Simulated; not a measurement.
# C2H4AlClS: the cost of one run

Program: the Python package of the program. Level of theory: Hartree-Fock/def2-SVPD. These are calculated values, not measurements.

## 1. The system

Bond lengths: C1–C2 1.537 Å, C2–S3 1.790 Å, C2–Al4 1.944 Å, S3–Al4 2.235 Å, Al4–Cl5 2.255 Å, C1–H6 1.150 Å, C1–H7 1.058 Å, C1–H8 1.140 Å, C2–H9 1.147 Å. Angles (14 of 16 angles, heavy atoms first): C1–C2–S3 111.1°, C1–C2–Al4 118.3°, S3–C2–Al4 73.4°, C2–S3–Al4 56.5°, C2–Al4–S3 50.1°, C2–Al4–Cl5 137.5°, S3–Al4–Cl5 149.5°, C1–C2–H9 116.3°, S3–C2–H9 112.7°, Al4–C2–H9 116.9°, C2–C1–H6 105.3°, C2–C1–H7 111.2°, C2–C1–H8 108.8°, H6–C1–H7 112.3°.

The script holds or builds the structure itself.

## 2. Script

Contents of c2h4alcls.py:

```python
'''Removing and adding an electron on C2H4AlClS at fixed geometry.'''

import dft


def single_point(molecule, charge=0, unpaired=0):
    calc = molecule.calculation().basis(gaussian='def2-SVPD').functional('hf')
    if charge:
        calc = calc.charge(charge)
    if unpaired:
        calc = calc.spin('collinear', total=unpaired)
    report = calc.run().report
    if report['published_state_doubts']:
        print('  doubts:', report['published_state_doubts'])
    return report['free_energy_ev']

geometry_ang = [
    ('C', [-0.0534, -1.158, -0.2169]),
    ('C', [0.2337, 0.0291, 0.7157]),
    ('S', [1.8588, 0.713, 0.4077]),
    ('Al', [-0.0419, 1.8278, 0.0317]),
    ('Cl', [-1.4326, 2.8642, -1.4087]),
    ('H', [-1.1969, -1.2792, -0.2104]),
    ('H', [0.4455, -2.0317, 0.1113]),
    ('H', [0.2461, -0.8719, -1.2792]),
    ('H', [0.0292, -0.1396, 1.8317]),
]
system = dft.Crystal.molecule()
for symbol, xyz in geometry_ang:
    system = system.atom(symbol, xyz)

# total-energy differences at one geometry
parent = single_point(system, 0, 0)
cation = single_point(system, 1, 1)
print(f'E(N)   = {parent:.5f} eV')
print(f'E(N-1) = {cation:.5f} eV  (1 unpaired)')
print(f'vertical ionisation energy {cation - parent:.3f} eV')
anion = single_point(system, -1, 1)
print(f'E(N+1) = {anion:.5f} eV  (1 unpaired)')
print(f'vertical electron affinity {parent - anion:.3f} eV' + ('' if anion < parent else ' (unbound in this basis)'))
print(f'fundamental gap IP - EA = {cation + anion - 2 * parent:.3f} eV')
```

## 3. Running it

Run with:

```bash
$ python c2h4alcls.py
```

**Question.** How long does this script take on 1 thread of Arm Neoverse V1, shared host, and how much memory does it need?

About 65 s, with a peak of 0.77 GiB.
